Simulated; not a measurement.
# TiMoC2: the cost of one run

Computed with an electronic-structure code (DFT PBE, scalar-relativistic, plane waves, PAW, unless a step's input says otherwise).

1 further run of the same task is left out (it didn't finish).

## Step 1: The starting structure

It takes space group Cmmm (No. 65, orthorhombic). Conventional cell: a = 3.147 Å, b = 5.261 Å, c = 6.870 Å, α = 90.00°, β = 90.00°, γ = 90.00°. Around Ti (site symmetry mmm) lie 2 C at 2.38 Å. Mo (site symmetry mmm) has 4 C at 1.89 Å as nearest neighbours. 

Coordinates:

```
CELL_PARAMETERS angstrom
1.57351 -2.63055 0.00000
1.57351 2.63055 0.00000
0.00000 0.00000 6.86966
ATOMIC_POSITIONS crystal
Ti 0.00000 0.00000 0.00000
Mo 0.50000 0.50000 0.50000
C 0.00000 0.00000 0.65356
C 0.00000 0.00000 0.34644
```

Recipe of the guess: random cell by space group and Wyckoff sites (Cmmm, No. 65). Its size is a rough estimate.

## Step 2: A first look at the guess

input.yaml reads:

```yaml
crystal:
  lattice:
    - [1.57351039, -2.63054904, 0.0]
    - [1.57351039, 2.63054904, 0.0]
    - [0.0, 0.0, 6.86965665]
  atoms:
    - { symbol: Ti, position: [0.0, 0.0, 0.0] }
    - { symbol: Mo, position: [0.5, 0.5, 0.5] }
    - { symbol: C, position: [0.0, 0.0, 0.6535564] }
    - { symbol: C, position: [0.0, 0.0, 0.3464436] }
basis:
  ecutwfc: 420
kpoints:
  mp_grid: { grid: [6, 6, 4] }
hamiltonian:
  xc: pbe
scf:
  occupations: { method: gaussian, width: 0.1 }
  lower_state_search: "off"
output:
  forces: true
  stress: true
  eigenvalues: true
```

Command:

```
dft run input.yaml --threads 1 --pin off --max-ram 2560MiB --backend cpu --events-out ev --progress --plain --runs-dir out
```

What time and memory should one allow on 1 thread of Intel Xeon at 2.50GHz (Skylake/Cascade Lake), shared host?

About 6.2 s, with a peak of 0.38 GiB.
